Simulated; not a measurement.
# NaH3: which structure is lowest, part 3 of 3

2 trial structures of NaH3 are relaxed, then compared.

DFT PBE, scalar-relativistic, plane waves, PAW. Earlier steps stand in the parts before.

## Step 8: Full relaxation (candidate B)

Contents of input.yaml:

```yaml
crystal:
  lattice:
    - [3.3631824213, 0.0, 0.0]
    - [0.0, 3.3631824213, 0.0]
    - [0.0, 0.0, 3.3631824213]
  atoms:
    - { symbol: Na, position: [0.0, 0.0, 0.0] }
    - { symbol: H, position: [0.0, 0.5, 0.5] }
    - { symbol: H, position: [0.5, 0.0, 0.5] }
    - { symbol: H, position: [0.5, 0.5, 0.0] }
basis:
  ecutwfc: 420
kpoints:
  mp_grid: { grid: [14, 14, 14] }
hamiltonian:
  xc: pbe
scf:
  occupations: { method: gaussian, width: 0.1 }
output:
  forces: true
  stress: true
  eigenvalues: true
relax:
  adjacent_minimum: "off"
  f_tol: 0.01
  max_steps: 80
  cell: { stress_tol: 0.05 }
```

Run with:

```bash
$ dft run input.yaml --threads 1 --pin off --max-ram 2560MiB --backend cpu --events-out ev --progress --plain --runs-dir out
```

Standard output:

```text
Warning: RAYON_NUM_THREADS=1 ignored (pool sized by the plan → 1); use --threads N
Engine: dft, x86_64-unknown-linux-gnu
Pseudopotentials: kind: paw
Pseudopotential: Na, paw, valence charge 9, recommended cutoff 420 eV (normal), Na.paw
Pseudopotential: H, paw, valence charge 1, recommended cutoff 420 eV (normal), H.paw
Functional definition: PBE
  parameter kappa = 0.804
  parameter beta = 0.06672455060314922
  exchange = pbe_x(kappa = kappa, mu = beta*pi^2/3)
  correlation = pbe_c(beta = beta)
Crystal: 4 atoms, lattice volume = 38.041 Å³
Basis set: ecut = 420 eV, 739 PW (Γ), exchange–correlation on 48×48×48 points (8 copies of the dense FFT grid, shifted against one another)
Bands: 10, of which v1, the nominal top of the filled ones, is band 6 counted from 1 (5 counted from 0)
Symmetry: 48 space group operations
Space group: Pm-3m (ITA 221), of the structure as read, at distance tolerance 3.4e-5 Å
k-points: 120 of 2744
Non-local potential: Na, projectors of the file, l = 0: 3, l = 1: 2, l = 2: 1
Non-local potential: H, projectors of the file, l = 0: 2, l = 1: 1
PAW form: soft (Blöchl's): semilocal exchange-correlation on the pseudo side does not see the compensation charge
PAW one-centre angular grid: Na, 110 points (default); XC on 64 Gauss nodes
PAW one-centre angular grid: H, 110 points (default); XC on 64 Gauss nodes
Initial density: superposition of atomic densities (neutral atoms: chi_scale 0, normalization atom), corrected by the library's trained network
Initial wavefunctions: pseudopotential atomic-orbital guess
Functional: x = pbe(κ = 0.804, μ = 0.2195149727645171), c = pbe(β = 0.06672455060314922)
SCF iter   1: F=—  HF=-1530.463488 eV  |F-HF|=—  |Δ(HF+E_count)|=         —  Δρ=1.61e-3  dr2=5.52e-4  ethr=1.77e-3  ⟨swp⟩=5.4  Hψ=6746  notcnv=0
preconditioner: auto → none  [metal: Δε(μ)=0.037 eV  Ē_g=9.406 eV  σ=0.100 eV  W_gap=0.21  n_scr=6 (ndim 8)  ℏωp=12.0 eV  f_vac=0.000  D(μ)=0.68/eV (n_scr^D=0)  sad-step TF]
SCF iter   2: F=—  HF=-1530.464779 eV  |F-HF|=—  |Δ(HF+E_count)|=   1.29e-3  Δρ=1.03e-3  dr2=3.53e-4  ethr=4.60e-6  ⟨swp⟩=2.3  Hψ=2799  notcnv=0
SCF iter   3: F=—  HF=-1530.465470 eV  |F-HF|=—  |Δ(HF+E_count)|=   6.91e-4  Δρ=2.38e-4  dr2=1.42e-5  ethr=2.95e-6  ⟨swp⟩=2.0  Hψ=1432  notcnv=0
SCF iter   4: F=—  HF=-1530.465505 eV  |F-HF|=—  |Δ(HF+E_count)|=   3.48e-5  Δρ=4.49e-5  dr2=4.87e-7  ethr=1.19e-7  ⟨swp⟩=2.0  Hψ=1435  notcnv=0
iter 5 did not close the SCF: its close was put off for the readings that it lacked (scf_convergence_deferred on its scf_iter line)
SCF iter   5: F=-1530.465505 eV  HF=-1530.465505 eV  |F-HF|=1.27e-8  |Δ(HF+E_count)|=   5.93e-8  Δρ=8.66e-6  dr2=1.37e-8  ethr=4.06e-9  ⟨swp⟩=2.0  Hψ=1395  notcnv=0
SCF iter   6: F=-1530.465505 eV  HF=-1530.465505 eV  |F-HF|=1.37e-9  |Δ(HF+E_count)|=   6.45e-9  Δρ=3.61e-6  dr2=4.25e-9  ethr=1.14e-10  ⟨swp⟩=2.3  Hψ=3895  notcnv=0
SCF 1 converged in 6 iterations: F = -1530.465505 eV  dr2 = 4.25e-9
relax step   1: F+E_penalty+E_count = -1530.46550512 eV  Δ(F+E_penalty+E_count) = +0.000e0 eV  max|allowed force component| = 2.449e-30 eV/Å  Δτ_max = 0.0000 Å  P = -2.875 GPa  Ω = 38.041 Å³  (6 SCF iters, dr2 threshold 1.00e-7 eV, accepted)
Crystal: 4 atoms, lattice volume = 34.647 Å³
Basis set: ecut = 420 eV, 691 PW (Γ), exchange–correlation on 48×48×48 points (8 copies of the dense FFT grid, shifted against one another)
Initial density: handed on by an earlier stage of this run
Initial wavefunctions: those handed on with the density
iter 1 solved again at ethr=1.23e-5 eV; its pass at ethr=3.10e-3 eV (dr2=1.47e-3 eV) is discarded
SCF iter   1: F=—  HF=-1530.503630 eV  |F-HF|=—  |Δ(HF+E_count)|=         —  Δρ=2.39e-3  dr2=1.48e-3  ethr=1.23e-5  ⟨swp⟩=1.0  Hψ=9033  notcnv=0
preconditioner: auto → none  [metal: Δε(μ)=0.047 eV  Ē_g=9.950 eV  σ=0.100 eV  W_gap=0.26  n_scr=6 (ndim 8)  ℏωp=12.6 eV  f_vac=0.000  D(μ)=0.63/eV (n_scr^D=0)]
SCF iter   2: F=—  HF=-1530.503371 eV  |F-HF|=—  |Δ(HF+E_count)|=   2.59e-4  Δρ=1.15e-3  dr2=3.46e-4  ethr=1.23e-5  ⟨swp⟩=1.0  Hψ=1200  notcnv=0
SCF iter   3: F=—  HF=-1530.503308 eV  |F-HF|=—  |Δ(HF+E_count)|=   6.29e-5  Δρ=9.82e-5  dr2=1.30e-6  ethr=2.89e-6  ⟨swp⟩=1.9  Hψ=1382  notcnv=0
iter 4 did not close the SCF: its close was put off for the readings that it lacked (scf_convergence_deferred on its scf_iter line)
SCF iter   4: F=-1530.503307 eV  HF=-1530.503307 eV  |F-HF|=1.04e-7  |Δ(HF+E_count)|=   6.86e-7  Δρ=2.15e-5  dr2=6.73e-8  ethr=1.08e-8  ⟨swp⟩=2.0  Hψ=1739  notcnv=0
iter 5 did not close the SCF: its close was put off for the readings that it lacked (scf_convergence_deferred on its scf_iter line)
SCF iter   5: F=-1530.503307 eV  HF=-1530.503307 eV  |F-HF|=6.16e-10  |Δ(HF+E_count)|=   1.14e-7  Δρ=1.41e-6  dr2=5.20e-10  ethr=5.61e-10  ⟨swp⟩=2.0  Hψ=1445  notcnv=0
SCF iter   6: F=-1530.503307 eV  HF=-1530.503307 eV  |F-HF|=1.36e-12  |Δ(HF+E_count)|=  7.10e-10  Δρ=1.02e-7  dr2=2.01e-12  ethr=4.33e-12  ⟨swp⟩=1.0  Hψ=3620  notcnv=0
the search or the solves at the SCF's close seem to have found levels that the self-consistency loop had missed (the run counts 1). By its estimate they hold under 1e-12 electrons; where the run keeps them, the occupations were computed again with them
SCF 2 converged in 6 iterations: F = -1530.503307 eV  dr2 = 2.01e-12
relax step   2: F+E_penalty+E_count = -1530.50330745 eV  Δ(F+E_penalty+E_count) = -3.780e-2 eV  max|allowed force component| = 3.351e-31 eV/Å  Δτ_max = 0.0000 Å  P = -0.210 GPa  Ω = 34.647 Å³  energy of the carried Pulay correction = +2.950e-3 eV  (6 SCF iters, dr2 threshold 4.00e-7 eV, accepted)
Crystal: 4 atoms, lattice volume = 34.405 Å³
iter 1 solved again at ethr=1.03e-7 eV; its pass at ethr=3.10e-3 eV (dr2=1.24e-5 eV) is discarded
SCF iter   1: F=—  HF=-1530.503669 eV  |F-HF|=—  |Δ(HF+E_count)|=         —  Δρ=2.01e-4  dr2=1.09e-5  ethr=1.03e-7  ⟨swp⟩=2.0  Hψ=8484  notcnv=0
preconditioner: auto → none  [metal: Δε(μ)=0.046 eV  Ē_g=9.985 eV  σ=0.100 eV  W_gap=0.25  n_scr=6 (ndim 8)  ℏωp=12.7 eV  f_vac=0.000  D(μ)=0.62/eV (n_scr^D=0)]
SCF iter   2: F=—  HF=-1530.503663 eV  |F-HF|=—  |Δ(HF+E_count)|=   5.27e-6  Δρ=9.64e-5  dr2=2.52e-6  ethr=9.11e-8  ⟨swp⟩=1.0  Hψ=1200  notcnv=0
iter 3 did not close the SCF: its close was put off for the readings that it lacked (scf_convergence_deferred on its scf_iter line)
SCF iter   3: F=-1530.503663 eV  HF=-1530.503663 eV  |F-HF|=1.34e-8  |Δ(HF+E_count)|=   4.83e-7  Δρ=9.31e-6  dr2=1.18e-8  ethr=2.10e-8  ⟨swp⟩=2.0  Hψ=1384  notcnv=0
iter 4 did not close the SCF: its close was put off for the readings that it lacked (scf_convergence_deferred on its scf_iter line)
SCF iter   4: F=-1530.503663 eV  HF=-1530.503663 eV  |F-HF|=8.49e-10  |Δ(HF+E_count)|=   4.74e-9  Δρ=2.00e-6  dr2=5.61e-10  ethr=9.85e-11  ⟨swp⟩=2.0  Hψ=1792  notcnv=0
iter 5 did not close the SCF: its close was put off for the readings that it lacked (scf_convergence_deferred on its scf_iter line)
SCF iter   5: F=-1530.503663 eV  HF=-1530.503663 eV  |F-HF|=2.27e-12  |Δ(HF+E_count)|=  9.33e-10  Δρ=1.95e-7  dr2=1.01e-11  ethr=4.68e-12  ⟨swp⟩=2.0  Hψ=1444  notcnv=0
SCF iter   6: F=-1530.503663 eV  HF=-1530.503663 eV  |F-HF|=2.27e-13  |Δ(HF+E_count)|=  3.41e-12  Δρ=1.45e-8  dr2=2.48e-14  ethr=1.00e-12  ⟨swp⟩=1.0  Hψ=2880  notcnv=0
SCF 3 converged in 6 iterations: F = -1530.503663 eV  dr2 = 2.48e-14
relax step   3: F+E_penalty+E_count = -1530.50366292 eV  Δ(F+E_penalty+E_count) = -3.555e-4 eV  max|allowed force component| = 7.211e-31 eV/Å  Δτ_max = 0.0000 Å  P = +0.031 GPa  Ω = 34.405 Å³  energy of the carried Pulay correction = +3.170e-3 eV  (6 SCF iters, dr2 threshold 1.10e-7 eV, accepted)
Initial wavefunctions: pseudopotential atomic-orbital guess (no wavefunctions were taken with the density)
iter 1 solved again at ethr=2.81e-7 eV; its pass at ethr=3.10e-3 eV (dr2=3.37e-5 eV) is discarded
SCF iter   1: F=—  HF=-1530.501116 eV  |F-HF|=—  |Δ(HF+E_count)|=         —  Δρ=2.32e-4  dr2=1.83e-6  ethr=2.81e-7  ⟨swp⟩=3.0  Hψ=9860  notcnv=0
SCF iter   2: F=—  HF=-1530.501132 eV  |F-HF|=—  |Δ(HF+E_count)|=   1.55e-5  Δρ=1.17e-4  dr2=4.58e-7  ethr=1.53e-8  ⟨swp⟩=2.0  Hψ=1445  notcnv=0
SCF iter   3: F=—  HF=-1530.501136 eV  |F-HF|=—  |Δ(HF+E_count)|=   4.69e-6  Δρ=5.68e-6  dr2=2.63e-9  ethr=3.82e-9  ⟨swp⟩=2.0  Hψ=1461  notcnv=0
SCF iter   4: F=—  HF=-1530.501136 eV  |F-HF|=—  |Δ(HF+E_count)|=   6.31e-9  Δρ=7.16e-7  dr2=4.73e-11  ethr=2.19e-11  ⟨swp⟩=2.0  Hψ=1925  notcnv=0
iter 5 did not close the SCF: its close was put off for the readings that it lacked (scf_convergence_deferred on its scf_iter line)
SCF iter   5: F=-1530.501136 eV  HF=-1530.501136 eV  |F-HF|=4.77e-12  |Δ(HF+E_count)|=  3.88e-10  Δρ=9.45e-8  dr2=9.82e-13  ethr=1.00e-12  ⟨swp⟩=2.0  Hψ=1458  notcnv=0
SCF iter   6: F=-1530.501136 eV  HF=-1530.501136 eV  |F-HF|=2.27e-13  |Δ(HF+E_count)|=  5.68e-12  Δρ=1.13e-8  dr2=1.89e-14  ethr=1.00e-12  ⟨swp⟩=2.0  Hψ=3596  notcnv=0
SCF 4 converged in 6 iterations: F = -1530.501136 eV  dr2 = 1.89e-14
relax step   4: F+E_penalty+E_count = -1530.50113634 eV  Δ(F+E_penalty+E_count) = +2.527e-3 eV  max|allowed force component| = 4.602e-31 eV/Å  Δτ_max = 0.0000 Å  P = -0.026 GPa  Ω = 34.405 Å³  stress off target by 2.62e-2 GPa  SCF on the basis re-selected at this cell (its energy is not comparable with the rows above)  (6 SCF iters)
basis re-selected at this cell: Δ(F+E_penalty+E_count) = +2.527e-3 eV, ΔP = -0.058 GPa vs the last step (what re-selecting the basis moved, of the pressure what is left beyond the Pulay correction that the steps carried, after the strain that the cell walked since its last selection, with what the two solves' SCF thresholds leave and, on support functions, any second-order correction that the steps lacked; it is no measure of the basis error at this ecutwfc). This SCF's stress stands 2.62e-2 GPa from its target on what of the cell is left free (relax.cell.stress_tol is 5.00e-2 GPa) and its largest allowed force component is 4.60e-31 eV/Å (relax.f_tol is 1.00e-2 eV/Å): within both
SCF converged after 6 iterations
Free energy (F): -1530.501136 eV
Harris-Foulkes:  -1530.501136 eV  (|F-HF|=2.27e-13)
Internal energy: -1530.498021 eV  (E = F + TS)
E sigma→0 (E₀):  -1530.499579 eV
Entropy (-TS):   -0.003115 eV (-0.779 meV/atom)
Fermi energy:    0.969676 eV
--- Per-component energies (eV) ---
  E_band       = -229.865940
  E_kinetic    = 156.440154
  E_local      = -1364.249199  (includes V_loc(G=0)·N_el)
  E_nonlocal   = 119.171641
  E_hartree    = 490.608246
  E_xc         = -63.348684
  E_vxc        = -81.647035  (∫ρ·V_xc dr)
  E_paw        = -264.155316  (= ΣΔE_a)
  E_vpaw       = -40.795247  (= ΣTr[D̂ρ^β])
  E_aug_tail   = -0.002743  (compensation charges beyond the density's cutoff)
  E_ewald      = -604.962121
  E_smearing   = -0.003115  (= −TS)
  E_closure    = 0.000000  (closes the sum)
  Σ components = -1530.501136   (vs F -1530.501136, Δ=0.00e0)
--- Forces (eV/Å), atoms counted from 1 ---
  atom   1  Na     0.00000000     0.00000000    -0.00000000
  atom   2  H      0.00000000     0.00000000    -0.00000000
  atom   3  H      0.00000000     0.00000000     0.00000000
  atom   4  H      0.00000000    -0.00000000    -0.00000000
  max |Σ_I F_I| component: 1.31e-30 eV/Å
--- Stress (GPa, compression-positive) ---
       -0.026225       0.000000       0.000000
        0.000000      -0.026225      -0.000000
        0.000000      -0.000000      -0.026225
  P = ⅓ Tr σ = -0.0262 GPa (-0.262 kbar)
--- Band table (eV; the first three rows and the last of 120) ---
  k-point 0: bands = ["-49.0824", "-20.9797", "-20.9797", "-20.9797", "-5.6201", "2.9704", "2.9704", "11.3096", "11.3096", "11.3096"]
  k-point 1: bands = ["-49.0822", "-20.9847", "-20.9793", "-20.9793", "-5.5529", "2.7716", "3.0042", "11.2286", "11.3668", "11.3668"]
  k-point 2: bands = ["-49.0815", "-20.9984", "-20.9782", "-20.9782", "-5.3529", "2.2223", "3.1020", "11.1421", "11.5379", "11.5379"]
  k-point 119: bands = ["-49.0686", "-21.0430", "-21.0430", "-21.0430", "0.4925", "0.4925", "0.4925", "8.0149", "8.1626", "8.1626"]
--- Relaxed structure (3 steps of the walk, 3 accepted, 1 SCFs on fresh bases) ---
  F+E_penalty+E_count = -1530.50113634 eV   max|allowed force component| = 4.602e-31 eV/Å   (the final SCF, on the basis selected at the relaxed cell)
  cell:  # Å, volume = 34.4053 Å³
    - [3.252432352084411, 1.0271626370065257e-33, 7.703719777548943e-34]
    - [1.5407439555097887e-33, 3.252432352084411, 0.0]
    - [2.5679065925163143e-34, 0.0, 3.252432352084411]
  atoms:
    - { symbol: Na, position: [-7.87395193540777e-34, 1.2884648621576305e-34, -1.1930230205163263e-34] }
    - { symbol: H, position: [1.4793485454402697e-34, 0.5000000000000001, 0.5000000000000001] }
    - { symbol: H, position: [0.5000000000000001, -2.720092486777203e-34, 0.5000000000000001] }
    - { symbol: H, position: [0.5000000000000001, 0.5000000000000001, -4.294882873858782e-35] }
```

Wall time 16 s (1 thread of Intel Xeon Platinum 8259CL at 2.50GHz (Skylake/Cascade Lake), shared host); peak memory 0.4 GiB.

The steps of the relaxation:

| step | energy from step 1 (eV/cell) | largest force component (eV/Å) | pressure (GPa) | volume (Å³) |
| --- | --- | --- | --- | --- |
| 1 | 0.0000 | 0.0000 | -2.88 | 38.04 |
| 2 | -0.0378 | 0.0000 | -0.21 | 34.65 |
| 3 | -0.0382 | 0.0000 | 0.03 | 34.41 |
| 4 | -0.0356 | 0.0000 | -0.03 | 34.41 |

Step 1 is the start. Step 4 repeats the geometry before it on a plane-wave basis chosen anew for that cell, so its energy need not be comparable with the rows above.

|  | before | after | change |
| --- | --- | --- | --- |
| a (Å) | 3.363 | 3.252 | -3.3 % |
| b (Å) | 3.363 | 3.252 | -3.3 % |
| c (Å) | 3.363 | 3.252 | -3.3 % |
| volume (Å³/atom) | 9.51 | 8.60 | -9.6 % |
| shortest distance (Å) | 2.378 | 2.300 | -3.3 % |
| space group (0.01 Å) | Pm-3m | Pm-3m | same |

Forces and stress were held to the start's 48 operations: a distortion of lower symmetry was not tested.

## Step 9: Changing settings: occupations.method fermi_dirac, occupations.width 0.05

Contents of input.yaml:

```yaml
crystal:
  lattice:
    - [3.2524323521, 0.0, 0.0]
    - [0.0, 3.2524323521, 0.0]
    - [0.0, 0.0, 3.2524323521]
  atoms:
    - { symbol: Na, position: [0.0, 0.0, 0.0] }
    - { symbol: H, position: [0.0, 0.5, 0.5] }
    - { symbol: H, position: [0.5, 0.0, 0.5] }
    - { symbol: H, position: [0.5, 0.5, 0.0] }
basis:
  ecutwfc: 420
kpoints:
  mp_grid: { grid: [14, 14, 14] }
hamiltonian:
  xc: pbe
scf:
  occupations: { method: fermi_dirac, width: 0.05 }
output:
  forces: true
  eigenvalues: true
  stress: true
```

Run with:

```bash
$ dft run input.yaml --threads 1 --pin off --max-ram 2560MiB --backend cpu --events-out ev --progress --plain --runs-dir out
```

Standard output, shortened:

```text
Warning: RAYON_NUM_THREADS=1 ignored (pool sized by the plan → 1); use --threads N
[...]
Pseudopotentials: kind: paw
Pseudopotential: Na, paw, valence charge 9, recommended cutoff 420 eV (normal), Na.paw
Pseudopotential: H, paw, valence charge 1, recommended cutoff 420 eV (normal), H.paw
Functional definition: PBE
[...]
Crystal: 4 atoms, lattice volume = 34.405 Å³
[...]
  atom   3  H      0.00000000    -0.00000000    -0.00000000
  atom   4  H      0.00000000     0.00000000     0.00000000
[...]
--- Stress (GPa, compression-positive) ---
       -0.021852      -0.000000       0.000000
        0.000000      -0.021852       0.000000
        0.000000       0.000000      -0.021852
  P = ⅓ Tr σ = -0.0219 GPa (-0.219 kbar)
--- Band table (eV; the first three rows and the last of 120) ---
  k-point 0: bands = ["-49.0834", "-20.9807", "-20.9807", "-20.9807", "-5.6199", "2.9707", "2.9707", "11.3097", "11.3097", "11.3097"]
[...]
```

Wall time 2.4 s (1 thread of Intel Xeon Platinum 8259CL at 2.50GHz (Skylake/Cascade Lake), shared host); peak memory 0.37 GiB.

| run | ending | energy change | pressure (GPa) | gap (eV) | force (eV/Å) | cycles | time |
| --- | --- | --- | --- | --- | --- | --- | --- |
| step 8 | converged | 0 | 0.0 | 0.00 | 0.00 | - | 16 s |
| variant | converged | +0.1 meV/atom (σ→0) | 0.0 | 0.00 | 0.00 | 6 | 2.4 s |

Changing the smearing leaves the energy as it was (+0.1 meV/atom).

## Step 10: Second relaxation (candidate B)

input.yaml: that of step 8 with these lines changed.

```diff
@@ -2,5 +2,5 @@
   lattice:
-    - [3.3631824213, 0.0, 0.0]
-    - [0.0, 3.3631824213, 0.0]
-    - [0.0, 0.0, 3.3631824213]
+    - [3.2524323521, 0.0, 0.0]
+    - [0.0, 3.2524323521, 0.0]
+    - [0.0, 0.0, 3.2524323521]
   atoms:
```

Run with:

```bash
$ dft run input.yaml --threads 1 --pin off --max-ram 2560MiB --backend cpu --events-out ev --progress --plain --runs-dir out
```

Standard output, shortened:

```text
Warning: RAYON_NUM_THREADS=1 ignored (pool sized by the plan → 1); use --threads N
[...]
Pseudopotentials: kind: paw
Pseudopotential: Na, paw, valence charge 9, recommended cutoff 420 eV (normal), Na.paw
Pseudopotential: H, paw, valence charge 1, recommended cutoff 420 eV (normal), H.paw
Functional definition: PBE
[...]
Crystal: 4 atoms, lattice volume = 34.405 Å³
[...]
--- Relaxed structure (1 steps of the walk, 1 accepted, 1 SCFs on fresh bases) ---
  F+E_penalty+E_count = -1530.50113634 eV   max|allowed force component| = 3.580e-31 eV/Å   (the final SCF, on the basis selected at the relaxed cell)
  cell:  # Å, volume = 34.4053 Å³
    - [3.2524323521, 0.0, 0.0]
    - [0.0, 3.2524323521, 0.0]
    - [0.0, 0.0, 3.2524323521]
  atoms:
    - { symbol: Na, position: [0.0, 0.0, 0.0] }
    - { symbol: H, position: [0.0, 0.5, 0.5] }
    - { symbol: H, position: [0.5, 0.0, 0.5] }
    - { symbol: H, position: [0.5, 0.5, 0.0] }
```

It took 7.2 s on 1 thread of Intel Xeon Platinum 8259CL at 2.50GHz (Skylake/Cascade Lake), shared host; peak memory 0.36 GiB.

Relaxation path:

```csv
step,energy from step 1 (eV/cell),largest force component (eV/Å),pressure (GPa),volume (Å³)
1,0.0000,0.0000,-0.03,34.41
2,0.0000,0.0000,-0.03,34.41
```

Step 1 is the start. Step 2 repeats the geometry before it on a plane-wave basis chosen anew for that cell, so its energy need not be comparable with the rows above.

|  | before | after | change |
| --- | --- | --- | --- |
| a (Å) | 3.252 | 3.252 | 0.0 % |
| b (Å) | 3.252 | 3.252 | 0.0 % |
| c (Å) | 3.252 | 3.252 | 0.0 % |
| volume (Å³/atom) | 8.60 | 8.60 | 0.0 % |
| shortest distance (Å) | 2.300 | 2.300 | 0.0 % |
| space group (0.01 Å) | Pm-3m | Pm-3m | same |

Forces and stress were held to the start's 48 operations: a distortion of lower symmetry was not tested.

## Step 11: Variant: ecutwfc 700 eV

input.yaml: that of step 10 with these lines changed.

```diff
@@ -11,3 +11,3 @@
 basis:
-  ecutwfc: 420
+  ecutwfc: "700 eV"
 kpoints:
@@ -20,8 +20,3 @@
   forces: true
+  eigenvalues: true
   stress: true
-  eigenvalues: true
-relax:
-  adjacent_minimum: "off"
-  f_tol: 0.01
-  max_steps: 80
-  cell: { stress_tol: 0.05 }
```

Run with:

```bash
$ dft run input.yaml --threads 1 --pin off --max-ram 2560MiB --backend cpu --events-out ev --progress --plain --runs-dir out
```

Standard output, shortened:

```text
Warning: RAYON_NUM_THREADS=1 ignored (pool sized by the plan → 1); use --threads N
[...]
Pseudopotentials: kind: paw
Pseudopotential: Na, paw, valence charge 9, recommended cutoff 420 eV (normal), Na.paw
Pseudopotential: H, paw, valence charge 1, recommended cutoff 420 eV (normal), H.paw
Functional definition: PBE
[...]
Crystal: 4 atoms, lattice volume = 34.405 Å³
[...]
  atom   3  H     -0.00000000    -0.00000000    -0.00000000
  atom   4  H      0.00000000    -0.00000000    -0.00000000
[...]
--- Stress (GPa, compression-positive) ---
       -0.024173       0.000000       0.000000
       -0.000000      -0.024173       0.000000
        0.000000       0.000000      -0.024173
  P = ⅓ Tr σ = -0.0242 GPa (-0.242 kbar)
--- Band table (eV; the first three rows and the last of 120) ---
  k-point 0: bands = ["-49.0839", "-20.9815", "-20.9815", "-20.9815", "-5.6199", "2.9692", "2.9692", "11.3093", "11.3093", "11.3093"]
[...]
```

Wall time 4.3 s (1 thread of Intel Xeon Platinum 8259CL at 2.50GHz (Skylake/Cascade Lake), shared host); peak memory 0.43 GiB.

| run | ending | energy change | pressure (GPa) | gap (eV) | force (eV/Å) | cycles | time |
| --- | --- | --- | --- | --- | --- | --- | --- |
| step 10 | converged | 0 | 0.0 | 0.00 | 0.00 | - | 7.2 s |
| variant | converged | -1.3 meV/atom | 0.0 | 0.00 | 0.00 | 6 | 4.3 s |

Changing the cutoff moves the energy by -1.3 meV/atom. More plane waves (700 against 420 eV) lower the energy, so the reference carries about that much basis error.

## Step 12: What came out

This closing draws on all 3 parts.

Formation energies count from the elements, computed with the same settings in runs not shown here.

| candidate | start | space group at the end | atoms | volume (Å³/atom) | energy above the lowest (meV/atom) | gap on the mesh (eV) | formation energy (eV/atom) |
| --- | --- | --- | --- | --- | --- | --- | --- |
| A | AlF3 type (R-3c, No. 167) | R-3c | 8 | 8.54 | 0.0 | 0.00 | +0.714 |
| B | Cu3Au (L1_2) type (Pm-3m, No. 221) | Pm-3m | 4 | 8.60 | 169.0 | 0.00 | +0.883 |

What this shows: A (R-3c) is lowest, 169 meV/atom under B. The ranking holds among these candidates alone. The lowest formation energy here, +0.71 eV/atom, is positive, so the elements lie lower than the structures tried; another structure of the compound can lie lower.
